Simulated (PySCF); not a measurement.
# Mn···CN: magnetic exchange, part 2 of 2

PySCF 2.14.0. Atoms count from 0.

## 4. Magnetic exchange: r2SCAN/def2-TZVP

What the job is given:

```
{"job": {"kind": "bs", "xc": "r2SCAN", "grid": 2, "basis": "def2-TZVP", "rks": false}, "charge": 0, "high_spin_multiplicity": 7, "spin_sites": [[[0], 5], [[1, 2], 1]]}
Mn    -0.933300     0.000000    -1.926600
C      0.466700     0.000000     0.395400
N      0.466700    -0.000000     1.531200
```

Level: r2SCAN/def2-TZVP high-spin and broken-symmetry single points, gas phase.

Output:

```text
high-spin state, multiplicity 7
coarse grid: 17752 points
cycle   1  E = -1232.0697438889  dE =  1.084e+01  |g| = 3.854e+00  |ddm| = 4.655e+01
cycle   2  E = -1182.2186421566  dE =  4.985e+01  |g| = 1.062e+01  |ddm| = 4.684e+01
cycle   3  E = -1210.0016876853  dE = -2.778e+01  |g| = 8.121e+00  |ddm| = 4.590e+00
cycle   4  E = -1216.2163251101  dE = -6.215e+00  |g| = 7.592e+00  |ddm| = 1.423e+00
cycle   5  E = -1217.1977105782  dE = -9.814e-01  |g| = 7.472e+00  |ddm| = 2.387e-01
cycle   6  E = -1222.8209614907  dE = -5.623e+00  |g| = 7.298e+00  |ddm| = 1.149e+00
cycle   7  E = -1216.9728102925  dE =  5.848e+00  |g| = 7.313e+00  |ddm| = 1.261e+00
cycle   8  E = -1227.5119422948  dE = -1.054e+01  |g| = 6.280e+00  |ddm| = 1.940e+00
cycle   9  E = -1227.9596148030  dE = -4.477e-01  |g| = 6.044e+00  |ddm| = 2.892e-01
cycle  10  E = -1108.4483405869  dE =  1.195e+02  |g| = 8.940e+00  |ddm| = 1.012e+01
[... 4 cycles left out ...]
cycle  15  E = -1239.5014303410  dE = -7.348e-01  |g| = 2.741e+00  |ddm| = 2.595e-01
cycle  16  E = -1243.1925832922  dE = -3.691e+00  |g| = 9.660e-01  |ddm| = 9.948e-01
cycle  17  E = -1243.5570238817  dE = -3.644e-01  |g| = 6.333e-01  |ddm| = 9.305e-01
cycle  18  E = -1243.7215486925  dE = -1.645e-01  |g| = 2.790e-01  |ddm| = 4.194e-01
cycle  19  E = -1243.7377808891  dE = -1.623e-02  |g| = 1.520e-01  |ddm| = 1.478e-01
cycle  20  E = -1243.7468771477  dE = -9.096e-03  |g| = 9.368e-02  |ddm| = 1.071e-01
cycle  21  E = -1243.7501646610  dE = -3.288e-03  |g| = 2.984e-02  |ddm| = 8.029e-02
cycle  22  E = -1243.7507533626  dE = -5.887e-04  |g| = 6.451e-03  |ddm| = 4.394e-02
cycle  23  E = -1243.7507890190  dE = -3.566e-05  |g| = 1.708e-03  |ddm| = 9.813e-03
cycle  24  E = -1243.7507960068  dE = -6.988e-06  |g| = 9.637e-04  |ddm| = 4.110e-03
final grid: 35456 points
cycle  25  E = -1243.7514828621  dE = -3.034e-06  |g| = 2.167e-03  |ddm| = 4.135e-03
cycle  26  E = -1243.7514814096  dE =  1.452e-06  |g| = 3.416e-03  |ddm| = 2.893e-03
cycle  27  E = -1243.7514844161  dE = -3.006e-06  |g| = 5.685e-04  |ddm| = 2.111e-03
cycle  28  E = -1243.7514845890  dE = -1.730e-07  |g| = 3.827e-04  |ddm| = 5.631e-04
cycle  29  E = -1243.7514846977  dE = -1.086e-07  |g| = 3.187e-04  |ddm| = 5.974e-04
cycle  30  E = -1243.7514847774  dE = -7.975e-08  |g| = 7.987e-05  |ddm| = 4.072e-04
cycle  31  E = -1243.7514847843  dE = -6.923e-09  |g| = 1.786e-05  |ddm| = 1.708e-04
converged SCF energy = -1243.7514847843

broken-symmetry state, M_S = 2, start: spins of the second site flipped
final grid: 35456 points
cycle   1  E = -1243.6108133528  dE =  5.884e-02  |g| = 4.830e-01  |ddm| = 9.347e-01
cycle   2  E = -1242.2352227016  dE =  1.376e+00  |g| = 1.986e+00  |ddm| = 1.866e+00
cycle   3  E = -1243.6848731274  dE = -1.450e+00  |g| = 1.965e-01  |ddm| = 1.488e+00
cycle   4  E = -1243.6963249628  dE = -1.145e-02  |g| = 1.351e-01  |ddm| = 2.768e-01
cycle   5  E = -1243.6996825396  dE = -3.358e-03  |g| = 1.064e-01  |ddm| = 1.233e-01
cycle   6  E = -1243.7016446860  dE = -1.962e-03  |g| = 8.981e-02  |ddm| = 1.003e-01
cycle   7  E = -1243.7040738713  dE = -2.429e-03  |g| = 7.308e-02  |ddm| = 1.363e-01
cycle   8  E = -1243.7057853973  dE = -1.712e-03  |g| = 7.474e-02  |ddm| = 1.995e-01
cycle   9  E = -1243.7048138062  dE =  9.716e-04  |g| = 6.761e-02  |ddm| = 1.491e-01
cycle  10  E = -1243.7039111154  dE =  9.027e-04  |g| = 6.469e-02  |ddm| = 1.264e-01
[... 15 cycles left out ...]
cycle  26  E = -1243.7158961686  dE = -1.120e-05  |g| = 1.317e-03  |ddm| = 1.237e-02
cycle  27  E = -1243.7159052524  dE = -9.084e-06  |g| = 6.417e-04  |ddm| = 1.614e-02
cycle  28  E = -1243.7159082006  dE = -2.948e-06  |g| = 4.352e-04  |ddm| = 8.974e-03
cycle  29  E = -1243.7159096933  dE = -1.493e-06  |g| = 3.837e-04  |ddm| = 4.727e-03
cycle  30  E = -1243.7159105752  dE = -8.819e-07  |g| = 3.862e-04  |ddm| = 2.820e-03
cycle  31  E = -1243.7159122071  dE = -1.632e-06  |g| = 3.642e-04  |ddm| = 5.383e-03
cycle  32  E = -1243.7159161397  dE = -3.933e-06  |g| = 5.229e-04  |ddm| = 1.407e-02
cycle  33  E = -1243.7159209772  dE = -4.838e-06  |g| = 5.329e-04  |ddm| = 2.165e-02
cycle  34  E = -1243.7159197522  dE =  1.225e-06  |g| = 3.459e-04  |ddm| = 6.818e-03
cycle  35  E = -1243.7159236533  dE = -3.901e-06  |g| = 9.270e-04  |ddm| = 3.056e-02
SCF not converged, last energy = -1243.7159236533
restart with level shift 0.3
final grid: 35456 points
cycle   1  E = -1243.6907376862  dE = -2.108e-02  |g| = 8.582e-02  |ddm| = 2.613e-01
cycle   2  E = -1243.6971155929  dE = -6.378e-03  |g| = 8.115e-02  |ddm| = 1.772e-01
cycle   3  E = -1243.7013335180  dE = -4.218e-03  |g| = 2.587e-02  |ddm| = 1.047e-01
cycle   4  E = -1243.7031130644  dE = -1.780e-03  |g| = 1.512e-02  |ddm| = 9.575e-02
cycle   5  E = -1243.7039643506  dE = -8.513e-04  |g| = 1.288e-02  |ddm| = 6.417e-02
cycle   6  E = -1243.7044593150  dE = -4.950e-04  |g| = 9.373e-03  |ddm| = 4.213e-02
cycle   7  E = -1243.7047755612  dE = -3.162e-04  |g| = 7.535e-03  |ddm| = 3.063e-02
cycle   8  E = -1243.7050018302  dE = -2.263e-04  |g| = 6.436e-03  |ddm| = 2.346e-02
cycle   9  E = -1243.7052087760  dE = -2.069e-04  |g| = 5.281e-03  |ddm| = 2.207e-02
cycle  10  E = -1243.7053924804  dE = -1.837e-04  |g| = 5.091e-03  |ddm| = 2.092e-02
...
cycle  60  E = -1243.7105892519  dE = -2.000e-04  |g| = 1.331e-02  |ddm| = 1.664e-02
cycle  61  E = -1243.7107546643  dE = -1.654e-04  |g| = 1.405e-02  |ddm| = 1.433e-02
cycle  62  E = -1243.7109784097  dE = -2.237e-04  |g| = 1.188e-02  |ddm| = 1.798e-02
cycle  63  E = -1243.7111980328  dE = -2.196e-04  |g| = 1.054e-02  |ddm| = 1.799e-02
cycle  64  E = -1243.7114089320  dE = -2.109e-04  |g| = 1.020e-02  |ddm| = 1.749e-02
cycle  65  E = -1243.7116701427  dE = -2.612e-04  |g| = 9.680e-03  |ddm| = 2.118e-02
cycle  66  E = -1243.7118892020  dE = -2.191e-04  |g| = 9.675e-03  |ddm| = 1.816e-02
cycle  67  E = -1243.7121235108  dE = -2.343e-04  |g| = 9.368e-03  |ddm| = 1.911e-02
cycle  68  E = -1243.7124002140  dE = -2.767e-04  |g| = 8.470e-03  |ddm| = 2.244e-02
cycle  69  E = -1243.7128941400  dE = -4.939e-04  |g| = 1.191e-02  |ddm| = 5.131e-02
cycle  70  E = -1243.7131934477  dE = -2.993e-04  |g| = 6.953e-03  |ddm| = 2.632e-02
SCF not converged, last energy = -1243.7131934477

<S^2> high spin = 12.0040, broken symmetry = 6.9791
E(HS) - E(BS) = -8403.98 cm-1
J_noodleman = 1680.80 cm-1
J_unprojected = 1400.66 cm-1
J_yamaguchi = 1672.44 cm-1
```

It took 1.9 min on 1 thread of Arm Neoverse N1, shared host; peak memory 0.29 GiB.

Diagnosis: the SCF of the broken-symmetry state did not converge, so J is no result here.

## 5. Magnetic exchange: OPBE/cc-pVTZ, grid 4

What the job is given:

```
{"job": {"kind": "bs", "xc": "OPBE", "basis": "cc-pVTZ", "rks": false, "grid": 4, "x2c": false}, "charge": 0, "high_spin_multiplicity": 7, "spin_sites": [[[0], 5], [[1, 2], 1]]}
Mn    -0.933300     0.000000    -1.926600
C      0.466700     0.000000     0.395400
N      0.466700    -0.000000     1.531200
```

Level: OPBE/cc-pVTZ high-spin and broken-symmetry single points, gas phase.

Output:

```text
high-spin state, multiplicity 7
coarse grid: 17752 points
cycle   1  E = -1231.7442077622  dE =  1.153e+01  |g| = 3.839e+00  |ddm| = 2.602e+01
cycle   2  E = -1178.9115064612  dE =  5.283e+01  |g| = 1.211e+01  |ddm| = 2.584e+02
cycle   3  E = -1204.0560344553  dE = -2.514e+01  |g| = 9.408e+00  |ddm| = 2.541e+02
cycle   4  E = -1209.2679828936  dE = -5.212e+00  |g| = 8.686e+00  |ddm| = 7.493e+00
cycle   5  E = -1211.2571705405  dE = -1.989e+00  |g| = 8.461e+00  |ddm| = 1.946e+00
cycle   6  E = -1211.1974201670  dE =  5.975e-02  |g| = 8.413e+00  |ddm| = 6.720e-01
cycle   7  E = -1213.3542114690  dE = -2.157e+00  |g| = 8.266e+00  |ddm| = 1.774e+00
cycle   8  E = -1213.7597704189  dE = -4.056e-01  |g| = 8.179e+00  |ddm| = 7.983e-01
cycle   9  E = -1225.1185512127  dE = -1.136e+01  |g| = 7.267e+00  |ddm| = 3.222e+00
cycle  10  E = -1107.3820530794  dE =  1.177e+02  |g| = 9.192e+00  |ddm| = 2.256e+01
cycle  11  E = -1218.0468394169  dE = -1.107e+02  |g| = 6.237e+00  |ddm| = 2.008e+01
cycle  12  E = -1241.6880999528  dE = -2.364e+01  |g| = 1.726e+00  |ddm| = 5.825e+00
cycle  13  E = -1229.5710899724  dE =  1.212e+01  |g| = 2.897e+00  |ddm| = 2.285e+01
cycle  14  E = -1240.6720014217  dE = -1.110e+01  |g| = 2.274e+00  |ddm| = 2.286e+01
cycle  15  E = -1243.4556723023  dE = -2.784e+00  |g| = 8.004e-01  |ddm| = 2.497e+00
cycle  16  E = -1243.8431392324  dE = -3.875e-01  |g| = 6.768e-01  |ddm| = 1.678e+00
cycle  17  E = -1243.7599156872  dE =  8.322e-02  |g| = 7.522e-01  |ddm| = 1.088e+00
cycle  18  E = -1243.8865778408  dE = -1.267e-01  |g| = 4.565e-01  |ddm| = 6.951e-01
cycle  19  E = -1243.9418228546  dE = -5.525e-02  |g| = 3.212e-01  |ddm| = 3.844e-01
cycle  20  E = -1244.0010507076  dE = -5.923e-02  |g| = 7.133e-02  |ddm| = 6.077e-01
cycle  21  E = -1244.0025477950  dE = -1.497e-03  |g| = 3.798e-02  |ddm| = 3.134e-01
cycle  22  E = -1244.0034706105  dE = -9.228e-04  |g| = 1.203e-02  |ddm| = 1.151e-01
cycle  23  E = -1244.0035692986  dE = -9.869e-05  |g| = 2.449e-03  |ddm| = 4.832e-02
cycle  24  E = -1244.0035747159  dE = -5.417e-06  |g| = 1.268e-03  |ddm| = 1.069e-02
final grid: 87216 points
cycle  25  E = -1244.0035710537  dE =  1.381e-06  |g| = 2.630e-03  |ddm| = 7.636e-03
cycle  26  E = -1244.0035481152  dE =  2.294e-05  |g| = 7.868e-03  |ddm| = 1.993e-02
cycle  27  E = -1244.0035737196  dE = -2.560e-05  |g| = 7.514e-04  |ddm| = 1.463e-02
cycle  28  E = -1244.0035739210  dE = -2.015e-07  |g| = 3.220e-04  |ddm| = 1.229e-03
cycle  29  E = -1244.0035739733  dE = -5.229e-08  |g| = 1.315e-04  |ddm| = 6.086e-04
cycle  30  E = -1244.0035739936  dE = -2.032e-08  |g| = 7.348e-05  |ddm| = 7.378e-04
cycle  31  E = -1244.0035739981  dE = -4.498e-09  |g| = 8.538e-06  |ddm| = 2.073e-04
converged SCF energy = -1244.0035739981

broken-symmetry state, M_S = 2, start: spins of the second site flipped
final grid: 87216 points
cycle   1  E = -1243.8557814058  dE =  7.374e-02  |g| = 5.537e-01  |ddm| = 1.489e+00
cycle   2  E = -1239.5080085967  dE =  4.348e+00  |g| = 2.765e+00  |ddm| = 4.251e+00
cycle   3  E = -1243.9392224673  dE = -4.431e+00  |g| = 2.050e-01  |ddm| = 3.950e+00
cycle   4  E = -1243.8122804338  dE =  1.269e-01  |g| = 5.069e-01  |ddm| = 2.109e+00
cycle   5  E = -1243.8890846124  dE = -7.680e-02  |g| = 4.741e-01  |ddm| = 1.211e+00
cycle   6  E = -1243.9140870658  dE = -2.500e-02  |g| = 4.020e-01  |ddm| = 2.460e-01
cycle   7  E = -1243.9385553447  dE = -2.447e-02  |g| = 3.103e-01  |ddm| = 4.184e-01
cycle   8  E = -1243.9522570449  dE = -1.370e-02  |g| = 2.486e-01  |ddm| = 3.525e-01
cycle   9  E = -1243.9613908909  dE = -9.134e-03  |g| = 1.919e-01  |ddm| = 3.455e-01
cycle  10  E = -1243.9724992045  dE = -1.111e-02  |g| = 9.278e-02  |ddm| = 4.893e-01
cycle  11  E = -1243.9752952309  dE = -2.796e-03  |g| = 3.859e-02  |ddm| = 3.823e-01
cycle  12  E = -1243.9757099330  dE = -4.147e-04  |g| = 1.611e-02  |ddm| = 1.046e-01
cycle  13  E = -1243.9757982878  dE = -8.835e-05  |g| = 8.906e-03  |ddm| = 1.037e-01
cycle  14  E = -1243.9758740859  dE = -7.580e-05  |g| = 4.478e-03  |ddm| = 1.356e-01
cycle  15  E = -1243.9758986172  dE = -2.453e-05  |g| = 4.601e-03  |ddm| = 2.634e-02
cycle  16  E = -1243.9757930984  dE =  1.055e-04  |g| = 2.576e-03  |ddm| = 1.597e-01
cycle  17  E = -1243.9757743939  dE =  1.870e-05  |g| = 2.107e-03  |ddm| = 9.058e-02
cycle  18  E = -1243.9757766235  dE = -2.230e-06  |g| = 1.369e-03  |ddm| = 1.370e-02
cycle  19  E = -1243.9757770389  dE = -4.153e-07  |g| = 2.849e-03  |ddm| = 4.903e-02
cycle  20  E = -1243.9757782177  dE = -1.179e-06  |g| = 2.069e-03  |ddm| = 9.123e-03
cycle  21  E = -1243.9757791797  dE = -9.619e-07  |g| = 1.388e-03  |ddm| = 4.771e-03
cycle  22  E = -1243.9757798407  dE = -6.611e-07  |g| = 4.829e-04  |ddm| = 1.911e-02
cycle  23  E = -1243.9757800343  dE = -1.936e-07  |g| = 1.587e-04  |ddm| = 1.200e-02
cycle  24  E = -1243.9757800801  dE = -4.580e-08  |g| = 5.501e-05  |ddm| = 6.383e-03
cycle  25  E = -1243.9757800965  dE = -1.645e-08  |g| = 5.090e-05  |ddm| = 1.161e-03
cycle  26  E = -1243.9757801118  dE = -1.524e-08  |g| = 4.639e-05  |ddm| = 1.222e-03
cycle  27  E = -1243.9757801281  dE = -1.637e-08  |g| = 4.854e-05  |ddm| = 1.271e-03
cycle  28  E = -1243.9757801243  dE =  3.779e-09  |g| = 5.225e-05  |ddm| = 4.030e-04
converged SCF energy = -1243.9757801243

<S^2> high spin = 12.0035, broken symmetry = 6.6661
E(HS) - E(BS) = -6100.05 cm-1
J_noodleman = 1220.01 cm-1
J_unprojected = 1016.68 cm-1
J_yamaguchi = 1142.90 cm-1
```

Wall time 71 s (1 thread of Arm Neoverse N1, shared host); peak memory 0.44 GiB.

J and the spin gap of this run are not to be taken as properties: the high-spin state holds 5.86 and 0.14 unpaired electrons on sites meant for 5 and 1.

## 6. Summary of results

The summary covers parts 1 to 2.

| quantity | value |
| --- | --- |
| exchange coupling | no level gives a usable value |
| runs | 2 failed, 0 ended on unsound input |

**Reading.** Step 2 is set aside for J and the spin gap: the high-spin state holds 5.99 and 0.01 unpaired electrons on sites meant for 5 and 1. Step 5 is set aside for J and the spin gap: the high-spin state holds 5.86 and 0.14 unpaired electrons on sites meant for 5 and 1.
